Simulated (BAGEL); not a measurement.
# C2H6AlN (Al(NCMe)H3) at B3LYP/6-31G(d) (density fitting with qzvpp-jkfit, spherical functions)

What is the energy change on altering one bond length of C2H6AlN (Al(NCMe)H3) at B3LYP/6-31G* (density fitting with qzvpp-jkfit, spherical functions)? 

Program for the calculation: BAGEL 1.2.2.

2 further runs of the same task are left out: 1 that didn't finish, 1 set aside as unsound or not needed. Runs told in other sessions of the task aren't counted.

## 1. The system as given

C2H6AlN has 10 atoms, charge 0, and is taken as a singlet. SMILES: `[H][Al]([H])([H])<-[N]#CC`. Geometry: a GFN2-xTB relaxation, a rough one for these elements and not checked as a minimum.

Bond lengths: Al1–N2 1.985 Å, N2–C3 1.145 Å, C3–C4 1.423 Å, C4–H5 1.090 Å, C4–H6 1.090 Å, C4–H7 1.090 Å, Al1–H8 1.570 Å, Al1–H9 1.569 Å, Al1–H10 1.569 Å. Some angles: Al1–N2–C3 178.2°, N2–C3–C4 179.8°, N2–Al1–H8 97.4°, N2–Al1–H9 97.8°, N2–Al1–H10 97.7°, C3–C4–H5 109.5°, C3–C4–H6 109.5°, C3–C4–H7 109.5°, H8–Al1–H9 118.2°, H8–Al1–H10 118.2°.

## 2. The energy at B3LYP/6-31G(d) (density fitting with qzvpp-jkfit, spherical functions)

Contents of calc.json:

```json
{ "bagel": [

{
  "title": "molecule",
  "basis": "6-31gs.json",
  "df_basis": "qzvpp-jkfit",
  "angstrom": true,
  "geometry": [
    { "atom": "Al", "xyz": [       0.000310,       0.006500,      -2.379560 ] },
    { "atom": "N", "xyz": [      -0.030830,       0.004850,      -0.394340 ] },
    { "atom": "C", "xyz": [      -0.013770,       0.000190,       0.750820 ] },
    { "atom": "C", "xyz": [       0.003440,      -0.006390,       2.173660 ] },
    { "atom": "H", "xyz": [      -1.019040,      -0.040950,       2.550250 ] },
    { "atom": "H", "xyz": [       0.493030,       0.897730,       2.535930 ] },
    { "atom": "H", "xyz": [       0.549840,      -0.881010,       2.526910 ] },
    { "atom": "H", "xyz": [       1.560420,       0.007590,      -2.557000 ] },
    { "atom": "H", "xyz": [      -0.772820,       1.352910,      -2.602760 ] },
    { "atom": "H", "xyz": [      -0.770580,      -1.341420,      -2.603900 ] }
  ]
},

{ "title": "ks", "xc_func": "b3lyp", "charge": 0 },

{ "title": "print", "file": "orbitals.molden", "orbitals": true }

]}
```

The basis set 6-31G* is read from a file made from the Basis Set Exchange's data (not shown).

Launch:

```sh
$ BAGEL_NUM_THREADS=1 BAGEL calc.json > calc.out
```

Standard output:

```text
* using 1 threads per process

  ===============================================================
  ===============================================================

  *** Geometry ***

  { "atom" : "Al", "xyz" : [      0.000586,      0.012283,     -4.496717 ] },
  { "atom" : "N", "xyz" : [     -0.058260,      0.009165,     -0.745195 ] },
  { "atom" : "C", "xyz" : [     -0.026022,      0.000359,      1.418844 ] },
  { "atom" : "C", "xyz" : [      0.006501,     -0.012075,      4.107622 ] },
  { "atom" : "H", "xyz" : [     -1.925707,     -0.077384,      4.819274 ] },
  { "atom" : "H", "xyz" : [      0.931692,      1.696464,      4.792213 ] },
  { "atom" : "H", "xyz" : [      1.039047,     -1.664868,      4.775168 ] },
  { "atom" : "H", "xyz" : [      2.948766,      0.014343,     -4.832030 ] },
  { "atom" : "H", "xyz" : [     -1.460418,      2.556629,     -4.918504 ] },
  { "atom" : "H", "xyz" : [     -1.456185,     -2.534916,     -4.920658 ] },

  Number of auxiliary basis functions:      463

  Since a DF basis is specified, we compute 2- and 3-index integrals:
    o Being stored without compression. Storage requirement is 0.019 GB

  Number of basis functions:       72
  Number of electrons      :       38

    * METHOD: MOLECULE                             0.21

  *** Kohn-Sham DFT ***

    * Removing 17169 points whose weight is below 1.00e-10
    * Grid points: 131891

  === Nuclear Repulsion ===
   133.1234255562

       - DIIS with orbital gradients will be used.

  === KS iteration (b3lyp / 6-31gs.json) ===
      0       -339.50310406          0.18286768           0.36
      1       -349.94040805          0.10430807           0.35
      2       -325.62223760          0.19081055           0.34
      3       -360.21833230          0.14446815           0.35
      4       -362.75085541          0.18725540           0.34
      5       -368.90103992          0.11156931           0.34
      6       -369.18023590          0.10969812           0.35
      7       -345.40511152          0.11267332           0.35
      8       -365.77848803          0.09783544           0.35
      9       -372.49338407          0.06973804           0.35
     10       -376.73992310          0.02569334           0.35
     11       -374.62598972          0.07135541           0.35
     12       -373.40039288          0.07141672           0.35
     13       -376.80831535          0.02391940           0.36
     14       -376.97792453          0.00559653           0.36
     15       -376.98623869          0.00090185           0.36
     16       -376.98654413          0.00029472           0.36
     17       -376.98657458          0.00011676           0.35
     18       -376.98657929          0.00000529           0.36
     19       -376.98657930          0.00000332           0.36
     20       -376.98657931          0.00000059           0.35
     21       -376.98657931          0.00000011           0.35
     22       -376.98657931          0.00000002           0.35
     23       -376.98657931          0.00000001           0.35
    * SCF iteration converged.

    * Permanent dipole moment:
           (   -0.000171,     0.008424,    -3.154479) a.u.

    * METHOD: KS                                   9.04

    * METHOD: PRINT                                0.01

  ===============================================================
```

Wall time 9.6 s (1 thread of Arm Neoverse V2, shared host); peak memory 0.44 GiB.

## 3. The distorted shape, same level

Contents of job.json:

```json
{ "bagel": [

{
  "title": "molecule",
  "basis": "6-31gs.json",
  "df_basis": "qzvpp-jkfit",
  "angstrom": true,
  "geometry": [
    { "atom": "Al", "xyz": [      -0.020163,       0.012092,      -3.753800 ] },
    { "atom": "N", "xyz": [      -0.051303,       0.010442,      -1.768580 ] },
    { "atom": "C", "xyz": [      -0.013770,       0.000190,       0.750820 ] },
    { "atom": "C", "xyz": [       0.003440,      -0.006390,       2.173660 ] },
    { "atom": "H", "xyz": [      -1.019040,      -0.040950,       2.550250 ] },
    { "atom": "H", "xyz": [       0.493030,       0.897730,       2.535930 ] },
    { "atom": "H", "xyz": [       0.549840,      -0.881010,       2.526910 ] },
    { "atom": "H", "xyz": [       1.539947,       0.013182,      -3.931240 ] },
    { "atom": "H", "xyz": [      -0.793293,       1.358502,      -3.977000 ] },
    { "atom": "H", "xyz": [      -0.791053,      -1.335828,      -3.978140 ] }
  ]
},

{ "title": "ks", "xc_func": "b3lyp" },

{ "title": "print", "file": "orbitals.molden", "orbitals": true }

]}
```

The basis set 6-31G* is read from a file made from the Basis Set Exchange's data (not shown).

Launch:

```sh
$ BAGEL_NUM_THREADS=1 BAGEL job.json > job.out
```

Standard output:

```text
* using 1 threads per process

  ===============================================================
  ===============================================================

  *** Geometry ***

  { "atom" : "Al", "xyz" : [     -0.038103,      0.022851,     -7.093654 ] },
  { "atom" : "N", "xyz" : [     -0.096949,      0.019733,     -3.342132 ] },
  { "atom" : "C", "xyz" : [     -0.026022,      0.000359,      1.418844 ] },
  { "atom" : "C", "xyz" : [      0.006501,     -0.012075,      4.107622 ] },
  { "atom" : "H", "xyz" : [     -1.925707,     -0.077384,      4.819274 ] },
  { "atom" : "H", "xyz" : [      0.931692,      1.696464,      4.792213 ] },
  { "atom" : "H", "xyz" : [      1.039047,     -1.664868,      4.775168 ] },
  { "atom" : "H", "xyz" : [      2.910078,      0.024910,     -7.428967 ] },
  { "atom" : "H", "xyz" : [     -1.499107,      2.567197,     -7.515441 ] },
  { "atom" : "H", "xyz" : [     -1.494874,     -2.524349,     -7.517595 ] },

  Number of auxiliary basis functions:      463

  Since a DF basis is specified, we compute 2- and 3-index integrals:
    o Being stored without compression. Storage requirement is 0.019 GB

  Number of basis functions:       72
  Number of electrons      :       38

    * METHOD: MOLECULE                             0.21

  *** Kohn-Sham DFT ***

    * Removing 15706 points whose weight is below 1.00e-10
    * Grid points: 133354

  === Nuclear Repulsion ===
   110.2260371381

       - DIIS with orbital gradients will be used.

  === KS iteration (b3lyp / 6-31gs.json) ===
      0       -350.97791808          0.12775167           0.36
      1       -353.26173962          0.11192855           0.35
      2       -342.17739739          0.14174301           0.35
      3       -370.50515632          0.11186507           0.35
      4       -367.32553405          0.09611085           0.35
      5       -363.76400626          0.12117060           0.36
      6       -373.61389006          0.06264797           0.35
      7       -362.53924257          0.08911702           0.36
      8       -374.38581734          0.05125558           0.36
      9       -376.01931982          0.02878730           0.36
     10       -373.16247803          0.06494211           0.35
     11       -376.03410474          0.02877072           0.35
     12       -376.26261169          0.01953394           0.35
     13       -372.48925272          0.05772483           0.35
     14       -376.39088696          0.01560347           0.35
     15       -376.49789233          0.00541880           0.35
     16       -376.50177738          0.00553497           0.35
     17       -376.51689347          0.00127862           0.36
     18       -376.51110471          0.00340867           0.35
     19       -376.51805891          0.00023999           0.35
     20       -376.51823827          0.00019081           0.35
     21       -376.51838500          0.00014338           0.36
     22       -376.51850626          0.00014052           0.35
     23       -376.51852239          0.00011729           0.36
     24       -376.51853133          0.00002899           0.36
     25       -376.51853378          0.00001201           0.35
     26       -376.51853384          0.00001572           0.35
     27       -376.51853411          0.00000680           0.35
     28       -376.51853427          0.00000607           0.35
     29       -376.51853434          0.00000317           0.35
     30       -376.51853441          0.00000301           0.35
     31       -376.51853450          0.00000297           0.35
     32       -376.51853463          0.00000280           0.35
     33       -376.51853494          0.00000295           0.35
     34       -376.51853527          0.00000260           0.35
     35       -376.51853634          0.00000237           0.36
     36       -376.51853685          0.00000180           0.36
     37       -376.51853709          0.00000156           0.36
     38       -376.51853721          0.00000126           0.36
     39       -376.51853727          0.00000152           0.36
     40       -376.51853732          0.00000064           0.36
     41       -376.51853732          0.00000103           0.37
     42       -376.51853732          0.00000064           0.36
     43       -376.51853732          0.00000039           0.37
     44       -376.51853732          0.00000018           0.36
     45       -376.51853732          0.00000019           0.36
     46       -376.51853732          0.00000010           0.36
     47       -376.51853732          0.00000017           0.36
     48       -376.51853732          0.00000009           0.36
     49       -376.51853732          0.00000009           0.36
     50       -376.51853732          0.00000007           0.36
     51       -376.51853732          0.00000007           0.37
     52       -376.51853732          0.00000006           0.36
     53       -376.51853732          0.00000008           0.36
     54       -376.51853732          0.00000006           0.36
     55       -376.51853732          0.00000006           0.37
     56       -376.51853732          0.00000006           0.37
     57       -376.51853732          0.00000006           0.38
     58       -376.51853732          0.00000004           0.36
     59       -376.51853732          0.00000008           0.37
     60       -376.51853732          0.00000003           0.37
     61       -376.51853732          0.00000005           0.37
     62       -376.51853732          0.00000004           0.37
     63       -376.51853732          0.00000004           0.37
     64       -376.51853732          0.00000001           0.37
     65       -376.51853732          0.00000002           0.37
     66       -376.51853732          0.00000001           0.37
    * SCF iteration converged.

    * Permanent dipole moment:
           (   -0.098558,     0.016649,    -3.503149) a.u.

    * METHOD: KS                                  24.65

    * METHOD: PRINT                                0.01

  ===============================================================
```

It took 25 s on 1 thread of Arm Neoverse V2, shared host; peak memory 0.45 GiB.

## 4. Summary of results

At B3LYP/6-31G* (density fitting with qzvpp-jkfit, spherical functions):

```
                                                         quantity          value
                                        first shape: total energy  -376.98658 Eh
                                       first shape: dipole moment         8.02 D
                                         first shape: HOMO energy       -6.93 eV
                                         first shape: LUMO energy       -0.76 eV
                                       first shape: HOMO–LUMO gap        6.17 eV
                                    distorted shape: total energy  -376.51854 Eh
                                   distorted shape: dipole moment         8.91 D
                                     distorted shape: HOMO energy       -5.68 eV
                                     distorted shape: LUMO energy       -4.39 eV
                                   distorted shape: HOMO–LUMO gap        1.29 eV
energy change with the N2–C3 bond stretched from 1.145 to 2.520 Å      12.736 eV
```

**Reading.** With the N2–C3 bond stretched from 1.145 to 2.520 Å the energy rises by 12.74 eV (294 kcal/mol). The first shape isn't relaxed at this level, so the change isn't measured from a minimum. A restricted reference can't describe the breaking bond well at this length.
